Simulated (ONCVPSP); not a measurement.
# An ONCV potential for selenium, from input to tests

Task: generate the file, and judge it by its errors in other configurations, its logarithmic derivatives, its ghosts and its cutoff.

Program: ONCVPSP 4.0.1.1 (patched build). Reference atom: PBE, scalar-relativistic, spherical and spin-unpolarised. All values are calculated.

### Step 1. The atom and the settings

Typed settings, in words:

| Property | Result |
| --- | --- |
| element | selenium (Se, Z = 34) |
| type | optimised norm-conserving Vanderbilt (ONCV) |
| frozen core | [Ar] |
| valence charge | 16 |
| reference configuration | 3d10 4s2 4p4 |
| partial waves | 4s: rc 1.60 bohr, ncon 4, nbas 8, qcut 4.1 1/bohr, 2 projectors, debl 1 Ha; 4p: rc 1.70 bohr, ncon 4, nbas 7, qcut 3.9 1/bohr, 2 projectors, debl 2.1 Ha; 3d: rc 1.10 bohr, ncon 3, nbas 7, qcut 12.9 1/bohr, 3 projectors, debl 1.8 Ha |
| local potential | polynomial inside 0.70 bohr (lpopt 1, dvloc0 0 Ha) |
| core correction | not asked for |

An earlier all-electron run gives the scale for the radii.

All-electron outer shells of the reference configuration (PBE, scalar-relativistic, ld1.x):

| shell | level (eV) | outermost node (bohr) | outermost maximum (bohr) |
| --- | --- | --- | --- |
| 3s | -213.51 | 0.24 | 0.50 |
| 3p | -152.98 | 0.21 | 0.50 |
| 3d | -53.12 | – | 0.45 |
| 4s | -17.29 | 0.70 | 1.51 |
| 4p | -6.51 | 0.74 | 1.82 |

### Step 2. The generation run

File Se.dat:

```
# ATOM AND REFERENCE CONFIGURATION
# atsym  z   nc   nv     iexc    psfile
  Se 34.00    5    3        4      upf
#
#   n    l    f
    1    0    2.00
    2    0    2.00
    2    1    6.00
    3    0    2.00
    3    1    6.00
    3    2   10.00
    4    0    2.00
    4    1    4.00
#
# PSEUDOPOTENTIAL AND OPTIMIZATION
# lmax
    2
#
#   l,   rc,      ep,       ncon, nbas, qcut
    0    1.60    0.00    4    8    4.10
    1    1.70    0.00    4    7    3.90
    2    1.10    0.00    3    7   12.90
#
# LOCAL POTENTIAL
# lloc, lpopt,  rc(5),   dvloc0
    4    1    0.70    0.00
#
# VANDERBILT-KLEINMAN-BYLANDER PROJECTORs
# l, nproj, debl
    0    2    1.00
    1    2    2.10
    2    3    1.80
#
# MODEL CORE CHARGE
# icmod, fcfact, rcfact
    0    0.00    0.00
#
# LOG DERIVATIVE ANALYSIS
# epsh1, epsh2, depsh
   -3.00    5.00    0.02
#
# OUTPUT GRID
# rlmax, drl
    6.00    0.01
#
# TEST CONFIGURATIONS
# ncnf
    4
# nvcnf
#   n    l    f
    3
    3    2   10.00
    4    0    2.00
    4    1    3.00
#
    3
    3    2   10.00
    4    0    2.00
    4    1    2.00
#
    3
    3    2   10.00
    4    0    2.00
    4    1    1.00
#
    3
    3    2   10.00
    4    0    1.00
    4    1    5.00
#
```

Launch:

```
$ oncvpsp.x < Se.dat > Se.out
```

Output in Se.out (without the consistency checks and plot data):

```text
ONCVPSP  (Optimized Norm-Conservinng Vanderbilt PSeudopotential)
scalar-relativistic version 4.0.1.1, modified

#   n    l    f        energy (Ha)
    1    0    2.00    -4.5955541E+02
    2    0    2.00    -5.9063462E+01
    2    1    6.00    -5.1949331E+01
    3    0    2.00    -7.8464607E+00
    3    1    6.00    -5.6219110E+00
    3    2   10.00    -1.9523039E+00
    4    0    2.00    -6.3530042E-01
    4    1    4.00    -2.3929200E-01

Reference configufation results
  iterations    24
  all-electron total energy (Ha)   -2.42996348D+03

Begin loop to  construct optimized pseudo wave functions
and semi-local pseudopoentials for all angular momenta

   Wellstate for l =  0  n =  5
     eigenvalue =   0.3647
     asymptotic potential =   0.8647
     half-point radius =  4.4155

Calculating optimized projector #   1

 for l=   0

    Fraction of norm inside rc  0.429210
    Optimizing pswf for qcut=   4.10 a_B^-1,  ecut=   8.41 Ha
    Residual kinetic energy error=  4.50D-03 Ha

    Energy error per electron        Cutoff
         Ha          eV             Ha
         0.01000     0.27211        7.16
         0.00100     0.02721       21.08
         0.00010     0.00272       62.61
         0.00001     0.00027       73.36

Calculating optimized projector #   2

 for l=   0

    Fraction of norm inside rc  0.118376
    Optimizing pswf for qcut=   4.10 a_B^-1,  ecut=   8.41 Ha
    Residual kinetic energy error=  2.95D-03 Ha

    Energy error per electron        Cutoff
         Ha          eV             Ha
         0.01000     0.27211        6.60
         0.00100     0.02721       11.11
         0.00010     0.00272       48.72
         0.00001     0.00027       90.47

   Wellstate for l =  1  n =  6
     eigenvalue =   1.8607
     asymptotic potential =   2.3607
     half-point radius =  4.1756

Calculating optimized projector #   1

 for l=   1

    Fraction of norm inside rc  0.284948
    Optimizing pswf for qcut=   3.89 a_B^-1,  ecut=   7.56 Ha
    Residual kinetic energy error=  2.59D-03 Ha

    Energy error per electron        Cutoff
         Ha          eV             Ha
         0.01000     0.27211        2.96
         0.00100     0.02721       11.77
         0.00010     0.00272       42.52
         0.00001     0.00027       51.40

Calculating optimized projector #   2

 for l=   1

    Fraction of norm inside rc  0.107014
    Optimizing pswf for qcut=   3.89 a_B^-1,  ecut=   7.56 Ha
    Residual kinetic energy error=  5.74D-03 Ha

    Energy error per electron        Cutoff
         Ha          eV             Ha
         0.01000     0.27211        5.08
         0.00100     0.02721       16.25
         0.00010     0.00272       59.72
         0.00001     0.00027       72.91

WARNING wellstate: negative energy specified for n= 4 l=  2
WARNING scattering state with energy  0.25000000
WARNING will be used for the first projector

   Wellstate for l =  2  n =  4
     eigenvalue =   0.2500
     asymptotic potential =   0.7500
     half-point radius =  5.8519

   Wellstate for l =  2  n =  5
     eigenvalue =   2.0500
     asymptotic potential =   2.5500
     half-point radius =  3.1275

Calculating optimized projector #   1

 for l=   2

    Fraction of norm inside rc  0.919538
    Optimizing pswf for qcut=  12.91 a_B^-1,  ecut=  83.34 Ha
    Residual kinetic energy error=  6.92D-05 Ha

    Energy error per electron        Cutoff
         Ha          eV             Ha
         0.01000     0.27211       64.78
         0.00100     0.02721       73.62
         0.00010     0.00272       82.20
         0.00001     0.00027      222.62

Calculating optimized projector #   2

 for l=   2

    Fraction of norm inside rc  0.016003
    Optimizing pswf for qcut=  12.91 a_B^-1,  ecut=  83.34 Ha
    Residual kinetic energy error=  1.10D-05 Ha

    Energy error per electron        Cutoff
         Ha          eV             Ha
         0.01000     0.27211       50.07
         0.00100     0.02721       64.34
         0.00010     0.00272       74.72
         0.00001     0.00027       83.94

Calculating optimized projector #   3

 for l=   2

    Fraction of norm inside rc  0.054895
    Optimizing pswf for qcut=  12.91 a_B^-1,  ecut=  83.34 Ha
    Residual kinetic energy error=  1.03D-04 Ha

    Energy error per electron        Cutoff
         Ha          eV             Ha
         0.01000     0.27211       61.60
         0.00100     0.02721       73.79
         0.00010     0.00272       83.49
         0.00001     0.00027      142.40

Construct Vanderbilt / Kleinmman-Bylander projectors

B matrix Hermiticity error, ll=   0
   1   2    6.5312E-05

  Orthonormal projector coefficients  1.3894E+01  2.2493E+00

B matrix Hermiticity error, ll=   1
   1   2   -1.1479E-04

  Orthonormal projector coefficients  9.1107E+00  9.3751E-01

B matrix Hermiticity error, ll=   2
   1   2    1.9029E-04
   1   3   -5.6146E-04
   2   3    4.6999E-05

  Orthonormal projector coefficients -2.2600E+01 -1.0519E+01 -3.5518E+00

Pseudoatom total energy -124.048143

Diagnostic tests using Vanderbilt-Kleinman-Bylander pseudopotentials
  1 or more projectors used as specified by nproj input data

   l    rcore       rmatch      e in        delta e   norm test  slope test

   0   1.6031557   1.6518310  -0.6353004  -0.0000045   1.0000550   1.0000855
   0   1.6031557   1.6518310   0.3646996   0.0000025   1.0001593   1.0001593

   1   1.7019841   1.7536601  -0.2392920   0.0000001   1.0000289   0.9999811
   1   1.7019841   1.7536601   1.8607080   0.0000011   1.0002800   1.0002800

   2   1.1063713   1.1399631  -1.9523039  -0.0001208   1.0001823   1.0001788
   2   1.1063713   1.1399631   0.2500000  -0.0000087   1.0004758   1.0004758
   2   1.1063713   1.1399631   2.0500000  -0.0001072   1.0004376   1.0004376

 Testing for bound ghosts
   n   l    E NL Schr. Eq   E Basis Diag.   E Cutoff

       0                       -4.103374    101.52  WARNING - GHOST(-)
   1   0       -0.635305       -0.632206    101.52

   2   1       -0.239292       -0.225944     76.14

   3   2       -1.952425       -1.952194    282.40

 Testing for highly-localized positive-energy ghosts
       l    <radius>/rc     E Basis Diag.   E Cutoff

       1        0.435408        4.111258     76.14  WARNING - GHOST(+)

Test configuration 0

   n   l     f        eae           eps        diff
   1   0  2.0000 -459.55540933
   2   0  2.0000  -59.06346228
   2   1  6.0000  -51.94933099
   3   0  2.0000   -7.84646070
   3   1  6.0000   -5.62191104
   3   2 10.0000   -1.95230395   -1.95242474   -1.21D-04
   4   0  2.0000   -0.63530042   -0.63530493   -4.51D-06
   4   1  4.0000   -0.23929200   -0.23929194    5.85D-08

    Total energies and differences
      AE_ref= -2.42996348D+03  AE_tst= -2.42996348D+03  dif=  0.00D+00
      PS_ref= -1.24048143D+02  PS_tst= -1.24048143D+02  dif=  3.27D-13
      PSP excitation error= -3.27D-13

Test configuration 1

   n   l     f        eae           eps        diff
   1   0  2.0000 -459.94626711
   2   0  2.0000  -59.45124352
   2   1  6.0000  -52.33751397
   3   0  2.0000   -8.23244357
   3   1  6.0000   -6.00783338
   3   2 10.0000   -2.33760164   -2.33570475    1.90D-03
   4   0  2.0000   -0.98705246   -0.98701811    3.43D-05
   4   1  3.0000   -0.56618812   -0.56620183   -1.37D-05

    Total energies and differences
      AE_ref= -2.42996348D+03  AE_tst= -2.42956493D+03  dif=  3.99D-01
      PS_ref= -1.24048143D+02  PS_tst= -1.23649523D+02  dif=  3.99D-01
      PSP excitation error= -7.04D-05

Test configuration 2

   n   l     f        eae           eps        diff
   1   0  2.0000 -460.40626776
   2   0  2.0000  -59.90500246
   2   1  6.0000  -52.79205652
   3   0  2.0000   -8.68249154
   3   1  6.0000   -6.45771085
   3   2 10.0000   -2.78616712   -2.78081255    5.35D-03
   4   0  2.0000   -1.38307407   -1.38291029    1.64D-04
   4   1  2.0000   -0.93578866   -0.93575519    3.35D-05

    Total energies and differences
      AE_ref= -2.42996348D+03  AE_tst= -2.42881713D+03  dif=  1.15D+00
      PS_ref= -1.24048143D+02  PS_tst= -1.22901611D+02  dif=  1.15D+00
      PSP excitation error= -1.88D-04

Test configuration 3

   n   l     f        eae           eps        diff
   1   0  2.0000 -460.92534538
   2   0  2.0000  -60.41417354
   2   1  6.0000  -53.30244946
   3   0  2.0000   -9.18567668
   3   1  6.0000   -6.96057891
   3   2 10.0000   -3.28692252   -3.27654471    1.04D-02
   4   0  2.0000   -1.81255605   -1.81193957    6.16D-04
   4   1  1.0000   -1.33821102   -1.33783462    3.76D-04

    Total energies and differences
      AE_ref= -2.42996348D+03  AE_tst= -2.42768273D+03  dif=  2.28D+00
      PS_ref= -1.24048143D+02  PS_tst= -1.21767194D+02  dif=  2.28D+00
      PSP excitation error= -2.03D-04

Test configuration 4

   n   l     f        eae           eps        diff
   1   0  2.0000 -459.61634800
   2   0  2.0000  -59.12268290
   2   1  6.0000  -52.00836200
   3   0  2.0000   -7.90656837
   3   1  6.0000   -5.68171960
   3   2 10.0000   -2.01078580   -2.01249859   -1.71D-03
   4   0  1.0000   -0.66564782   -0.66568085   -3.30D-05
   4   1  5.0000   -0.26193158   -0.26189121    4.04D-05

    Total energies and differences
      AE_ref= -2.42996348D+03  AE_tst= -2.42956359D+03  dif=  4.00D-01
      PS_ref= -1.24048143D+02  PS_tst= -1.23648185D+02  dif=  4.00D-01
      PSP excitation error= -6.71D-05
```

It took 5.3 s on 1 thread of Neoverse-N1, shared host.

The projector energies used in the d channel were -1.952, 0.250, 2.050 Ha; the program set a typed value aside.

Partial waves on a coarse radial grid (AE all-electron, PS pseudo):

| r (bohr) | 4s AE | 4s PS |
| --- | --- | --- |
| 0.085 | 0.1496 | 0.0209 |
| 0.170 | 0.1998 | 0.0428 |
| 0.255 | -0.0829 | 0.0677 |
| 0.340 | -0.3210 | 0.0985 |
| 0.425 | -0.4029 | 0.1382 |
| 0.510 | -0.3505 | 0.1878 |
| 0.595 | -0.2156 | 0.2460 |
| 0.680 | -0.0436 | 0.3100 |
| 0.765 | 0.1348 | 0.3771 |
| 0.850 | 0.3015 | 0.4462 |
| 0.935 | 0.4469 | 0.5171 |
| 1.020 | 0.5673 | 0.5894 |
| 1.105 | 0.6625 | 0.6603 |
| 1.190 | 0.7340 | 0.7248 |
| 1.275 | 0.7844 | 0.7771 |
| 1.360 | 0.8164 | 0.8131 |
| 1.445 | 0.8327 | 0.8320 |
| 1.530 | 0.8360 | 0.8359 |
| 1.615 | 0.8286 | 0.8286 |
| 1.700 | 0.8127 | 0.8126 |
| 1.785 | 0.7900 | 0.7900 |
| 1.870 | 0.7623 | 0.7623 |
| 1.955 | 0.7310 | 0.7309 |
| 2.040 | 0.6972 | 0.6971 |
| 2.125 | 0.6618 | 0.6618 |
| 2.210 | 0.6257 | 0.6257 |

### Step 3. The configuration tests of the same run

Excitation and ionisation energies from 3d10 4s2 4p4, with the error of the potential.

```tsv
valence configuration	charge	ΔE all-electron (eV)	error AE − PS (meV)
3d10 4s2 4p3	+1	10.845	-1.9
3d10 4s2 4p2	+2	31.194	-5.1
3d10 4s2 4p1	+3	62.062	-5.5
3d10 4s1 4p5	0	10.882	-1.8
```

### Step 4. Logarithmic derivatives

Taken from the files of the generation run. The phase is arctan(r·R′/R) of the radial function R, unwrapped, with energies in Ha. A pole is an energy at which the radial function vanishes at the test radius. The pseudo phase is shifted by a multiple of π to meet the all-electron one at the reference energy. Levels narrower than the energy grid can be missing from the poles. The last column is the largest difference on the grid between −0.5 and +0.5 Ha.

| channel | radius (bohr) | reference (Ha) | poles AE | poles PS | window around the reference with phases within 0.05 rad (Ha) | largest difference near zero (rad) |
| --- | --- | --- | --- | --- | --- | --- |
| s | 1.62 | -0.64 | 2.02 | 2.01 | the whole range | 0.000 |
| p | 1.72 | -0.24 | 2.37 | 2.36, 4.16 | below 3.7 | 0.000 |
| d | 1.12 | -1.95 | -1.25 | -1.25 | the whole range | 0.000 |

Phases (rad) along the scan:

| E (Ha) | p AE | p PS | d AE | d PS |
| --- | --- | --- | --- | --- |
| -2.98 | 1.197 | 1.194 | 0.236 | 0.235 |
| -2.54 | 1.139 | 1.136 | -0.524 | -0.524 |
| -2.10 | 1.051 | 1.048 | -1.126 | -1.126 |
| -1.66 | 0.907 | 0.904 | -1.420 | -1.420 |
| -1.22 | 0.639 | 0.637 | -1.581 | -1.581 |
| -0.78 | 0.118 | 0.117 | -1.688 | -1.688 |
| -0.34 | -0.568 | -0.568 | -1.772 | -1.772 |
| 0.10 | -1.012 | -1.013 | -1.847 | -1.847 |
| 0.54 | -1.240 | -1.240 | -1.923 | -1.923 |
| 0.98 | -1.369 | -1.369 | -2.006 | -2.006 |
| 1.42 | -1.453 | -1.454 | -2.105 | -2.105 |
| 1.86 | -1.515 | -1.515 | -2.231 | -2.231 |
| 2.30 | -1.564 | -1.564 | -2.399 | -2.399 |
| 2.74 | -1.608 | -1.609 | -2.628 | -2.628 |
| 3.18 | -1.650 | -1.656 | -2.931 | -2.931 |
| 3.62 | -1.696 | -1.722 | -3.280 | -3.280 |
| 4.06 | -1.750 | -4.394 | -3.607 | -3.607 |
| 4.50 | -1.822 | -4.857 | -3.864 | -3.864 |
| 4.94 | -1.932 | -4.947 | -4.050 | -4.050 |

### Step 5. Convergence and ghost test

Read off the output, the cutoffs (Ha) at which the residual kinetic energy of the hardest occupied pseudo-wave falls to 1 and 0.1 mHa per electron: 74 Ha and 82 Ha.

The program's own ghost test: GHOST(-) flagged for s at -111.7 eV; GHOST(+) flagged for p at 111.9 eV.

Cutoff (Ha) at which the first wave of each channel reaches a given error (Ha per electron):

| error | s | p | d |
| --- | --- | --- | --- |
| 1.0e-02 | 7.2 | 3.0 | 64.8 |
| 3.2e-03 | 9.4 | 6.8 | 69.5 |
| 1.0e-03 | 21.1 | 11.8 | 73.6 |
| 3.2e-04 | 53.9 | 33.3 | 77.5 |
| 1.0e-04 | 62.6 | 42.5 | 82.2 |
| 3.2e-05 | 68.2 | 47.4 | 146.4 |
| 1.0e-05 | 73.4 | 51.4 | 222.6 |

### Step 6. Summary of results

```
                                                quantity                       value
  cutoffs for 1 and 0.1 mHa per electron, occupied waves             74 Ha and 82 Ha
                                            bound ghosts             s at -111.66 eV
                                          GHOST(+) flags                 p at 112 eV
                            largest test error (AE − PS)  -5.5 meV, for 3d10 4s2 4p1
largest phase difference near zero energy, channels read                   0.000 rad
                 projector energies reset by the program  d: -1.952, 0.250, 2.050 Ha
```

In words: It has a bound ghost (s), a state that the atom doesn't have, and that rules the file out. The worst unpolarised test, 3d10 4s2 4p1, is off by 5.5 meV on 62.1 eV; by total energies transferability rates as good. Atomic tests can pass in spite of a ghost, since they solve only for the levels asked. The potential is very hard: the looser tolerance needs 74 Ha. At the looser tolerance the 3d wave is the slowest; 4s needs 21 Ha. Near zero energy the phases of the channels with partial waves agree within 0.001 rad. The program also flags highly localised states, GHOST(+) (p). All of this concerns the isolated atom, not yet a solid.
